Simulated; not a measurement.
# Sn3BC: what a guessed cell relaxes into, part 2 of 3

Where does this trial cell of Sn3BC go when cell and atoms are let free?

DFT PBE, scalar-relativistic, plane waves, PAW. The steps go on from the part before.

### Step 4. Coarse relaxation, continued

The end of the coarse run is made exact in the group found at a tolerance of 0.06 Å and reduced to its primitive cell.

input.yaml

```yaml
crystal:
  lattice:
    - [5.9969512914, 0.0, 0.0]
    - [-2.9984756457, 5.1935121636, 0.0]
    - [0.0, 0.0, 3.5310759865]
  atoms:
    - { symbol: Sn, position: [0.4996044644, 0.5003955356, 0.0] }
    - { symbol: Sn, position: [0.4996044644, 0.9992089287, 0.0] }
    - { symbol: Sn, position: [0.0007910713, 0.5003955356, 0.0] }
    - { symbol: B, position: [0.6666666667, 0.3333333333, 0.5] }
    - { symbol: C, position: [0.0, 0.0, 0.0] }
basis:
  ecutwfc: 420
kpoints:
  mp_grid: { grid: [3, 3, 6] }
hamiltonian:
  xc: pbe
scf:
  occupations: { method: gaussian, width: 0.1 }
  lower_state_search: "off"
output:
  forces: true
  stress: true
  eigenvalues: true
relax:
  adjacent_minimum: "off"
  f_tol: 0.04
  max_steps: 70
  cell: { stress_tol: 0.4 }
```

Started as:

```
dft run input.yaml --threads 1 --pin off --max-ram 2560MiB --backend cpu --events-out ev --progress --plain --runs-dir out
```

Output, cut to the lines that bear on the results:

```text
[...]
relax step   5: F+E_penalty+E_count = -18471.63046160 eV  Δ(F+E_penalty+E_count) = +5.576e-4 eV  max|allowed force component| = 3.360e-2 eV/Å  Δτ_max = 0.0000 Å  P = -0.008 GPa  Ω = 108.889 Å³  stress off target by 7.04e-2 GPa  SCF on the basis re-selected at this cell (its energy is not [...]
SCF converged after 6 iterations
Free energy (F): -18471.630462 eV
[...]
E sigma→0 (E₀):  -18471.621932 eV
[...]
    - [6.027002796046409, 0.0, 0.0]
    - [-3.0135013980232044, 5.219537530056032, 0.0]
    - [0.0, 0.0, 3.461387295752925]
  atoms:
    - { symbol: Sn, position: [0.5000050458887607, 0.49999495411123895, 0.0] }
    - { symbol: Sn, position: [0.5000050458887607, 1.0000100917775216, 0.0] }
    - { symbol: Sn, position: [-1.0091777522036605e-5, 0.49999495411123895, 0.0] }
    - { symbol: B, position: [0.6666666666666666, 0.3333333333333333, 0.49999999999999994] }
    - { symbol: C, position: [-8.902023372184703e-17, 5.181040781993345e-17, 0.0] }
```

Run time: 42 s. Hardware: 1 thread of Arm Neoverse N1, shared host; peak memory 0.34 GiB.

### Step 5. Relaxation on the finer mesh

The end of the coarse run is made exact in the group found at a tolerance of 0.06 Å and reduced to its primitive cell.

input.yaml

```yaml
crystal:
  lattice:
    - [6.027002796, 0.0, 0.0]
    - [-3.013501398, 5.2195375301, 0.0]
    - [0.0, 0.0, 3.4613872958]
  atoms:
    - { symbol: Sn, position: [0.5000050459, 0.4999949541, 0.0] }
    - { symbol: Sn, position: [0.5000050459, 1.00918e-05, 0.0] }
    - { symbol: Sn, position: [0.9999899082, 0.4999949541, 0.0] }
    - { symbol: B, position: [0.6666666667, 0.3333333333, 0.5] }
    - { symbol: C, position: [0.0, 0.0, 0.0] }
basis:
  ecutwfc: 420
kpoints:
  mp_grid: { grid: [6, 6, 12] }
hamiltonian:
  xc: pbe
scf:
  occupations: { method: gaussian, width: 0.1 }
output:
  forces: true
  stress: true
  eigenvalues: true
relax:
  adjacent_minimum: "off"
  f_tol: 0.01
  max_steps: 80
  cell: { stress_tol: 0.05 }
```

Started as:

```
dft run input.yaml --threads 1 --pin off --max-ram 2560MiB --backend cpu --events-out ev --progress --plain --runs-dir out
```

Output:

```text
Warning: RAYON_NUM_THREADS=1 ignored (pool sized by the plan → 1); use --threads N
[... 10 set-up lines as earlier in the session ...]
Crystal: 5 atoms, lattice volume = 108.889 Å³
Basis set: ecut = 420 eV, 2141 PW (Γ), exchange–correlation on 90×90×48 points (8 copies of the dense FFT grid, shifted against one another)
Bands: 30, of which v1, the nominal top of the filled ones, is band 25 counted from 1 (24 counted from 0)
Symmetry: 12 space group operations
Space group: P-6m2 (ITA 187), of the structure as read, at distance tolerance 4.8e-5 Å
k-points: 49 of 432 (time reversal used)
[... 10 set-up lines as earlier in the session ...]
SCF iter   1: F=—  HF=-18471.546970 eV  |F-HF|=—  |Δ(HF+E_count)|=         —  Δρ=3.90e-3  dr2=1.83e-2  ethr=1.77e-3  ⟨swp⟩=6.1  Hψ=6537  notcnv=0
preconditioner: auto → Kerker (q_TF=auto, 2.388 Å⁻¹)  [metal: Δε(μ)=0.032 eV  Ē_g=17.182 eV  σ=0.100 eV  W_gap=0.18  n_scr=26 (ndim 8)  ℏωp=24.9 eV  f_vac=0.000  D(μ)=2.33/eV (n_scr^D=8)]
SCF iter   2: F=—  HF=-18471.543561 eV  |F-HF|=—  |Δ(HF+E_count)|=   3.41e-3  Δρ=2.19e-3  dr2=6.11e-3  ethr=3.74e-5  ⟨swp⟩=1.6  Hψ=2542  notcnv=0
SCF iter   3: F=—  HF=-18471.542724 eV  |F-HF|=—  |Δ(HF+E_count)|=   8.37e-4  Δρ=5.76e-4  dr2=3.19e-4  ethr=1.25e-5  ⟨swp⟩=2.2  Hψ=2086  notcnv=0
SCF iter   4: F=—  HF=-18471.542577 eV  |F-HF|=—  |Δ(HF+E_count)|=   1.46e-4  Δρ=2.38e-4  dr2=6.50e-5  ethr=6.51e-7  ⟨swp⟩=2.0  Hψ=2332  notcnv=0
SCF iter   5: F=—  HF=-18471.542585 eV  |F-HF|=—  |Δ(HF+E_count)|=   7.54e-6  Δρ=7.90e-5  dr2=6.79e-6  ethr=1.33e-7  ⟨swp⟩=2.0  Hψ=2621  notcnv=0
SCF iter   6: F=—  HF=-18471.542586 eV  |F-HF|=—  |Δ(HF+E_count)|=   1.55e-6  Δρ=1.58e-5  dr2=4.19e-7  ethr=1.39e-8  ⟨swp⟩=2.4  Hψ=2658  notcnv=0
SCF iter   7: F=-18471.542587 eV  HF=-18471.542587 eV  |F-HF|=4.80e-10  |Δ(HF+E_count)|=   2.94e-7  Δρ=4.90e-6  dr2=3.76e-8  ethr=2.04e-10  ⟨swp⟩=7.8  Hψ=6796  notcnv=0
SCF 1 converged in 7 iterations: F = -18471.542587 eV  dr2 = 3.76e-8
relax step   1: F+E_penalty+E_count = -18471.54258677 eV  Δ(F+E_penalty+E_count) = +0.000e0 eV  max|allowed force component| = 9.152e-2 eV/Å  Δτ_max = 0.0000 Å  P = -0.362 GPa  Ω = 108.889 Å³  (7 SCF iters, dr2 threshold 1.00e-7 eV, accepted)
Crystal: 5 atoms, lattice volume = 106.260 Å³
Basis set: ecut = 420 eV, 2081 PW (Γ), exchange–correlation on 90×90×48 points (8 copies of the dense FFT grid, shifted against one another)
[... 2 set-up lines as earlier in the session ...]
iter 1 solved again at ethr=3.16e-5 eV; its pass at ethr=3.10e-3 eV (dr2=1.55e-2 eV) is discarded
SCF iter   1: F=—  HF=-18471.510226 eV  |F-HF|=—  |Δ(HF+E_count)|=         —  Δρ=2.71e-3  dr2=1.60e-2  ethr=3.16e-5  ⟨swp⟩=1.2  Hψ=8365  notcnv=0
preconditioner: auto → Kerker (q_TF=auto, 2.398 Å⁻¹)  [metal: Δε(μ)=0.014 eV  Ē_g=17.218 eV  σ=0.100 eV  W_gap=0.08  n_scr=26 (ndim 8)  ℏωp=25.2 eV  f_vac=0.000  D(μ)=2.19/eV (n_scr^D=8)]
SCF iter   2: F=—  HF=-18471.508518 eV  |F-HF|=—  |Δ(HF+E_count)|=   1.71e-3  Δρ=1.44e-3  dr2=4.68e-3  ethr=3.16e-5  ⟨swp⟩=1.0  Hψ=1470  notcnv=0
SCF iter   3: F=—  HF=-18471.507841 eV  |F-HF|=—  |Δ(HF+E_count)|=   6.77e-4  Δρ=2.43e-4  dr2=9.92e-5  ethr=9.55e-6  ⟨swp⟩=1.9  Hψ=1558  notcnv=0
SCF iter   4: F=—  HF=-18471.507824 eV  |F-HF|=—  |Δ(HF+E_count)|=   1.62e-5  Δρ=8.41e-5  dr2=1.27e-5  ethr=2.03e-7  ⟨swp⟩=2.0  Hψ=1932  notcnv=0
SCF iter   5: F=—  HF=-18471.507822 eV  |F-HF|=—  |Δ(HF+E_count)|=   2.07e-6  Δρ=2.41e-5  dr2=1.37e-6  ethr=2.58e-8  ⟨swp⟩=3.0  Hψ=2715  notcnv=0
SCF iter   6: F=-18471.507823 eV  HF=-18471.507823 eV  |F-HF|=5.90e-9  |Δ(HF+E_count)|=   1.45e-7  Δρ=6.93e-6  dr2=1.02e-7  ethr=1.02e-9  ⟨swp⟩=6.9  Hψ=6046  notcnv=0
SCF 2 converged in 6 iterations: F = -18471.507823 eV  dr2 = 1.02e-7
relax step   2: F+E_penalty+E_count = -18471.50782257 eV  Δ(F+E_penalty+E_count) = +3.476e-2 eV  max|allowed force component| = 6.644e-1 eV/Å  Δτ_max = 0.0360 Å  P = +0.343 GPa  Ω = 106.260 Å³  energy of the carried Pulay correction = +1.618e-3 eV  (6 SCF iters, dr2 threshold 5.00e-7 eV, rejected (line search))
Crystal: 5 atoms, lattice volume = 108.048 Å³
Basis set: ecut = 420 eV, 2117 PW (Γ), exchange–correlation on 90×90×48 points (8 copies of the dense FFT grid, shifted against one another)
iter 1 solved again at ethr=1.47e-5 eV; its pass at ethr=3.10e-3 eV (dr2=7.20e-3 eV) is discarded
SCF iter   1: F=—  HF=-18471.547518 eV  |F-HF|=—  |Δ(HF+E_count)|=         —  Δρ=2.02e-3  dr2=7.18e-3  ethr=1.47e-5  ⟨swp⟩=1.4  Hψ=9017  notcnv=0
preconditioner: auto → Kerker (q_TF=auto, 2.391 Å⁻¹)  [metal: Δε(μ)=0.031 eV  Ē_g=17.212 eV  σ=0.100 eV  W_gap=0.17  n_scr=26 (ndim 8)  ℏωp=25.0 eV  f_vac=0.000  D(μ)=2.20/eV (n_scr^D=8)]
SCF iter   2: F=—  HF=-18471.546748 eV  |F-HF|=—  |Δ(HF+E_count)|=   7.70e-4  Δρ=1.07e-3  dr2=2.14e-3  ethr=1.46e-5  ⟨swp⟩=1.0  Hψ=1470  notcnv=0
SCF iter   3: F=—  HF=-18471.546455 eV  |F-HF|=—  |Δ(HF+E_count)|=   2.93e-4  Δρ=1.85e-4  dr2=5.97e-5  ethr=4.38e-6  ⟨swp⟩=1.2  Hψ=1478  notcnv=0
SCF iter   4: F=—  HF=-18471.546454 eV  |F-HF|=—  |Δ(HF+E_count)|=   1.04e-6  Δρ=6.28e-5  dr2=7.24e-6  ethr=1.22e-7  ⟨swp⟩=2.0  Hψ=1932  notcnv=0
SCF iter   5: F=—  HF=-18471.546454 eV  |F-HF|=—  |Δ(HF+E_count)|=   2.77e-7  Δρ=1.82e-5  dr2=9.03e-7  ethr=1.48e-8  ⟨swp⟩=2.8  Hψ=2604  notcnv=0
SCF iter   6: F=—  HF=-18471.546459 eV  |F-HF|=—  |Δ(HF+E_count)|=   5.34e-6  Δρ=4.88e-6  dr2=4.62e-8  ethr=1.84e-9  ⟨swp⟩=2.0  Hψ=1881  notcnv=0
SCF iter   7: F=—  HF=-18471.546459 eV  |F-HF|=—  |Δ(HF+E_count)|=   1.65e-8  Δρ=1.79e-6  dr2=5.59e-9  ethr=9.43e-11  ⟨swp⟩=2.2  Hψ=2129  notcnv=0
SCF iter   8: F=—  HF=-18471.546459 eV  |F-HF|=—  |Δ(HF+E_count)|=   1.74e-9  Δρ=6.83e-7  dr2=7.49e-10  ethr=1.14e-11  ⟨swp⟩=2.0  Hψ=2660  notcnv=0
SCF iter   9: F=—  HF=-18471.546459 eV  |F-HF|=—  |Δ(HF+E_count)|=  2.91e-11  Δρ=2.06e-7  dr2=6.12e-11  ethr=1.53e-12  ⟨swp⟩=2.0  Hψ=2659  notcnv=0
SCF iter  10: F=-18471.546459 eV  HF=-18471.546459 eV  |F-HF|=1.09e-11  |Δ(HF+E_count)|=  3.27e-11  Δρ=5.81e-8  dr2=7.64e-12  ethr=1.00e-12  ⟨swp⟩=4.8  Hψ=4664  notcnv=0
SCF 3 converged in 10 iterations: F = -18471.546459 eV  dr2 = 7.64e-12
relax step   3: F+E_penalty+E_count = -18471.54645914 eV  Δ(F+E_penalty+E_count) = -3.872e-3 eV  max|allowed force component| = 1.993e-3 eV/Å  Δτ_max = 0.0049 Å  P = -0.054 GPa  Ω = 108.048 Å³  energy of the carried Pulay correction = +5.136e-4 eV  (10 SCF iters, accepted)
Crystal: 5 atoms, lattice volume = 107.954 Å³
iter 1 solved again at ethr=4.10e-8 eV; its pass at ethr=3.10e-3 eV (dr2=2.01e-5 eV) is discarded
SCF iter   1: F=—  HF=-18471.546534 eV  |F-HF|=—  |Δ(HF+E_count)|=         —  Δρ=8.61e-5  dr2=2.29e-5  ethr=4.10e-8  ⟨swp⟩=2.0  Hψ=7662  notcnv=0
preconditioner: auto → Kerker (q_TF=auto, 2.392 Å⁻¹)  [metal: Δε(μ)=0.018 eV  Ē_g=17.208 eV  σ=0.100 eV  W_gap=0.10  n_scr=26 (ndim 8)  ℏωp=25.0 eV  f_vac=0.000  D(μ)=2.24/eV (n_scr^D=8)]
SCF iter   2: F=—  HF=-18471.546542 eV  |F-HF|=—  |Δ(HF+E_count)|=   7.61e-6  Δρ=4.41e-5  dr2=6.38e-6  ethr=4.10e-8  ⟨swp⟩=1.8  Hψ=1537  notcnv=0
SCF iter   3: F=—  HF=-18471.546536 eV  |F-HF|=—  |Δ(HF+E_count)|=   5.95e-6  Δρ=6.43e-6  dr2=8.80e-8  ethr=1.30e-8  ⟨swp⟩=2.0  Hψ=1754  notcnv=0
iter 4 did not close the SCF: its close was put off for the readings that it lacked (scf_convergence_deferred on its scf_iter line)
SCF iter   4: F=-18471.546536 eV  HF=-18471.546536 eV  |F-HF|=3.39e-9  |Δ(HF+E_count)|=  9.79e-10  Δρ=2.24e-6  dr2=1.01e-8  ethr=1.80e-10  ⟨swp⟩=2.1  Hψ=2082  notcnv=0
iter 5 did not close the SCF: its close was put off for the readings that it lacked (scf_convergence_deferred on its scf_iter line)
SCF iter   5: F=-18471.546536 eV  HF=-18471.546536 eV  |F-HF|=3.31e-10  |Δ(HF+E_count)|=  3.64e-10  Δρ=8.49e-7  dr2=1.43e-9  ethr=2.05e-11  ⟨swp⟩=2.0  Hψ=2653  notcnv=0
SCF iter   6: F=-18471.546536 eV  HF=-18471.546536 eV  |F-HF|=1.82e-11  |Δ(HF+E_count)|=  5.17e-10  Δρ=2.51e-7  dr2=1.21e-10  ethr=2.92e-12  ⟨swp⟩=2.1  Hψ=3905  notcnv=0
SCF 4 converged in 6 iterations: F = -18471.546536 eV  dr2 = 1.21e-10
relax step   4: F+E_penalty+E_count = -18471.54653590 eV  Δ(F+E_penalty+E_count) = -7.676e-5 eV  max|allowed force component| = 8.300e-4 eV/Å  Δτ_max = 0.0001 Å  P = -0.007 GPa  Ω = 107.954 Å³  energy of the carried Pulay correction = +5.710e-4 eV  (6 SCF iters, dr2 threshold 1.49e-8 eV, accepted)
[... 1 set-up line as earlier in the session ...]
iter 1 solved again at ethr=3.30e-7 eV; its pass at ethr=3.10e-3 eV (dr2=1.62e-4 eV) is discarded
SCF iter   1: F=—  HF=-18471.545984 eV  |F-HF|=—  |Δ(HF+E_count)|=         —  Δρ=1.78e-5  dr2=9.32e-8  ethr=3.30e-7  ⟨swp⟩=3.1  Hψ=10048  notcnv=0
eigensolver tolerance schedule: the retry pair's looser diagonalisation over-reported the residual by 1733.56 of it (diagonalisation noise at 0.23 of the residual, at the tolerance the schedule requests for it); recorded, not acted on — ethr = c·dr2/N_el stays at c = 1.0e-1
preconditioner: auto → Kerker (q_TF=auto, 2.392 Å⁻¹)  [metal: Δε(μ)=0.017 eV  Ē_g=17.208 eV  σ=0.100 eV  W_gap=0.10  n_scr=26 (ndim 8)  ℏωp=25.0 eV  f_vac=0.000  D(μ)=2.24/eV (n_scr^D=8)]
SCF iter   2: F=—  HF=-18471.545990 eV  |F-HF|=—  |Δ(HF+E_count)|=   5.46e-6  Δρ=9.49e-6  dr2=2.03e-8  ethr=1.90e-10  ⟨swp⟩=3.0  Hψ=3391  notcnv=0
SCF iter   3: F=—  HF=-18471.545990 eV  |F-HF|=—  |Δ(HF+E_count)|=   9.37e-8  Δρ=1.31e-6  dr2=8.14e-10  ethr=4.14e-11  ⟨swp⟩=3.0  Hψ=2727  notcnv=0
SCF iter   4: F=—  HF=-18471.545990 eV  |F-HF|=—  |Δ(HF+E_count)|=   1.06e-9  Δρ=3.91e-7  dr2=6.48e-11  ethr=1.66e-12  ⟨swp⟩=2.0  Hψ=2671  notcnv=0
iter 5 did not close the SCF: its close was put off for the readings that it lacked (scf_convergence_deferred on its scf_iter line)
SCF iter   5: F=-18471.545990 eV  HF=-18471.545990 eV  |F-HF|=1.82e-11  |Δ(HF+E_count)|=  1.31e-10  Δρ=7.50e-8  dr2=7.54e-12  ethr=1.00e-12  ⟨swp⟩=1.4  Hψ=1492  notcnv=0
iter 6 did not close the SCF: its close was put off for the readings that it lacked (scf_convergence_deferred on its scf_iter line)
SCF iter   6: F=-18471.545990 eV  HF=-18471.545990 eV  |F-HF|=2.18e-11  |Δ(HF+E_count)|=  3.64e-12  Δρ=2.70e-8  dr2=1.80e-12  ethr=1.00e-12  ⟨swp⟩=1.0  Hψ=1470  notcnv=0
iter 7 did not close the SCF: its close was put off for the readings that it lacked (scf_convergence_deferred on its scf_iter line)
SCF iter   7: F=-18471.545990 eV  HF=-18471.545990 eV  |F-HF|=1.46e-11  |Δ(HF+E_count)|=  7.28e-12  Δρ=7.36e-9  dr2=1.07e-13  ethr=1.00e-12  ⟨swp⟩=1.0  Hψ=1470  notcnv=0
iter 8 did not close the SCF: its close was put off for the readings that it lacked (scf_convergence_deferred on its scf_iter line)
SCF iter   8: F=-18471.545990 eV  HF=-18471.545990 eV  |F-HF|=3.64e-12  |Δ(HF+E_count)|=  7.28e-12  Δρ=2.95e-9  dr2=1.21e-14  ethr=1.00e-12  ⟨swp⟩=1.0  Hψ=1470  notcnv=0
SCF iter   9: F=-18471.545990 eV  HF=-18471.545990 eV  |F-HF|=1.09e-11  |Δ(HF+E_count)|=  3.64e-12  Δρ=9.19e-10  dr2=1.64e-15  ethr=1.00e-12  ⟨swp⟩=1.0  Hψ=3136  notcnv=0
SCF 5 converged in 9 iterations: F = -18471.545990 eV  dr2 = 1.64e-15
relax step   5: F+E_penalty+E_count = -18471.54598968 eV  Δ(F+E_penalty+E_count) = +5.462e-4 eV  max|allowed force component| = 7.323e-4 eV/Å  Δτ_max = 0.0000 Å  P = -0.011 GPa  Ω = 107.954 Å³  stress off target by 1.31e-2 GPa  SCF on the basis re-selected at this cell (its energy is not comparable with the rows above)  (9 SCF iters)
basis re-selected at this cell: Δ(F+E_penalty+E_count) = +5.462e-4 eV, ΔP = -0.004 GPa vs the last step (what re-selecting the basis moved, of the pressure what is left beyond the Pulay correction that the steps carried, after the strain that the cell walked since its last selection, with what the two solves' SCF thresholds leave and, on support functions, any second-order correction that the steps lacked; it is no measure of the basis error at this ecutwfc). This SCF's stress stands 1.31e-2 GPa from its target on what of the cell is left free (relax.cell.stress_tol is 5.00e-2 GPa) and its largest allowed force component is 7.32e-4 eV/Å (relax.f_tol is 1.00e-2 eV/Å): within both
SCF converged after 9 iterations
Free energy (F): -18471.545990 eV
Harris-Foulkes:  -18471.545990 eV  (|F-HF|=1.09e-11)
Internal energy: -18471.534813 eV  (E = F + TS)
E sigma→0 (E₀):  -18471.540401 eV
Entropy (-TS):   -0.011177 eV (-2.235 meV/atom)
Fermi energy:    8.773025 eV
--- Per-component energies (eV) ---
  E_band       = -307.023162
  E_kinetic    = 677.850343
  E_local      = -3231.286080  (includes V_loc(G=0)·N_el)
  E_nonlocal   = -55.688517
  E_hartree    = 1876.769634
  E_xc         = -1222.018526
  E_vxc        = -378.009694  (∫ρ·V_xc dr)
  E_paw        = -12585.423946  (= ΣΔE_a)
  E_vpaw       = -1073.428477  (= ΣTr[D̂ρ^β])
  E_aug_tail   = -0.000002  (compensation charges beyond the density's cutoff)
  E_ewald      = -3931.737718
  E_smearing   = -0.011177  (= −TS)
  E_closure    = -0.000000  (closes the sum)
  Σ components = -18471.545990   (vs F -18471.545990, Δ=0.00e0)
--- Forces (eV/Å), atoms counted from 1 ---
  atom   1  Sn     0.00063418    -0.00036614    -0.00000000
  atom   2  Sn     0.00000000     0.00073228    -0.00000000
  atom   3  Sn    -0.00063418    -0.00036614    -0.00000000
  atom   4  B      0.00000000     0.00000000    -0.00000000
  atom   5  C      0.00000000    -0.00000000     0.00000000
  max |Σ_I F_I| component: 3.91e-16 eV/Å
--- Stress (GPa, compression-positive) ---
       -0.013064      -0.000000       0.000000
       -0.000000      -0.013064       0.000000
        0.000000       0.000000      -0.006756
  P = ⅓ Tr σ = -0.0110 GPa (-0.110 kbar)
--- Band table (eV; the first three rows and the last of 49) ---
  k-point 0: bands = ["-13.0341", "-12.9568", "-12.9568", "-12.8448", "-12.8164", "-12.7288", "-12.7288", "-12.7079", "-12.7079", "-12.6342", "-12.6328", "-12.6328", "-12.6019", "-12.6019", "-12.4974", "-3.2008", "0.4670", "2.1401", "2.1401", "2.4374", "4.9468", "4.9468", "7.7481", "10.1093", "10.1093", "10.1679", "11.4408", "13.9824", "13.9824", "14.6039"]
  k-point 1: bands = ["-13.0319", "-12.9554", "-12.9554", "-12.8504", "-12.8097", "-12.7325", "-12.7325", "-12.7020", "-12.7020", "-12.6363", "-12.6352", "-12.6352", "-12.5995", "-12.5995", "-12.4972", "-3.1213", "0.5018", "2.2264", "2.2264", "2.5058", "5.0112", "5.0112", "7.0874", "9.9580", "10.0996", "10.0996", "12.0701", "13.1506", "13.1506", "13.7669"]
  k-point 2: bands = ["-13.0265", "-12.9519", "-12.9519", "-12.8647", "-12.7918", "-12.7420", "-12.7420", "-12.6875", "-12.6875", "-12.6420", "-12.6415", "-12.6415", "-12.5915", "-12.5915", "-12.4969", "-2.8858", "0.5996", "2.4859", "2.4859", "2.7025", "5.1961", "5.1961", "5.7933", "9.4550", "9.9544", "9.9544", "11.8868", "11.8868", "12.2908", "13.3346"]
  k-point 48: bands = ["-12.8846", "-12.8419", "-12.8389", "-12.8277", "-12.8050", "-12.7423", "-12.7193", "-12.7125", "-12.7071", "-12.6980", "-12.6959", "-12.6519", "-12.6273", "-12.6250", "-12.5874", "-0.0463", "0.1579", "1.2852", "1.5801", "4.7359", "4.7951", "5.6121", "7.0461", "7.7100", "8.2327", "10.3922", "10.5243", "10.5255", "11.3737", "11.4811"]
--- Relaxed structure (4 steps of the walk, 3 accepted, 1 SCFs on fresh bases) ---
  F+E_penalty+E_count = -18471.54598968 eV   max|allowed force component| = 7.323e-4 eV/Å   (the final SCF, on the basis selected at the relaxed cell)
  cell:  # Å, volume = 107.9539 Å³
    - [6.024225966141165, -3.082900498689776e-19, 1.45847366379714e-33]
    - [-3.0121129830705824, 5.217132724816103, 2.531550242338983e-34]
    - [6.5148275507783785e-34, 6.5148275507783785e-34, 3.4348305898499096]
  atoms:
    - { symbol: Sn, position: [0.4995230708646355, 0.5004769291353643, 0.0] }
    - { symbol: Sn, position: [0.4995230708646355, -0.0009538582707288709, 0.0] }
    - { symbol: Sn, position: [1.0009538582707287, 0.5004769291353643, 8.552847072295026e-50] }
    - { symbol: B, position: [0.6666666666666665, 0.3333333333333333, 0.49999999999999994] }
    - { symbol: C, position: [-4.0708307394784934e-17, 7.329398787484837e-18, 2.3738919364399497e-66] }
```

It took 2.7 min on 1 thread of Arm Neoverse N1, shared host; peak memory 0.42 GiB.

Relaxation path:

| step | energy from step 1 (eV/cell) | largest force component (eV/Å) | pressure (GPa) | volume (Å³) |
| --- | --- | --- | --- | --- |
| 1 | 0.0000 | 0.0915 | -0.36 | 108.89 |
| 2 | 0.0348 | 0.6644 | 0.34 | 106.26 |
| 3 | -0.0039 | 0.0020 | -0.05 | 108.05 |
| 4 | -0.0039 | 0.0008 | -0.01 | 107.95 |
| 5 | -0.0034 | 0.0007 | -0.01 | 107.95 |

Step 1 is the start. Step 5 repeats the geometry before it on a plane-wave basis chosen anew for that cell, so its energy need not be comparable with the rows above. Step 2 was tried and not accepted.

|  | before | after | change |
| --- | --- | --- | --- |
| a (Å) | 6.027 | 6.024 | 0.0 % |
| b (Å) | 6.027 | 6.024 | 0.0 % |
| c (Å) | 3.461 | 3.435 | -0.8 % |
| volume (Å³/atom) | 21.78 | 21.59 | -0.9 % |
| shortest distance (Å) | 2.454 | 2.448 | -0.3 % |
| space group (0.01 Å) | P-6m2 | P-6m2 | same |

The run keeps the 12 symmetry operations of the start, so it could not have lowered the symmetry.

(Part 2 of 3 ends here.)
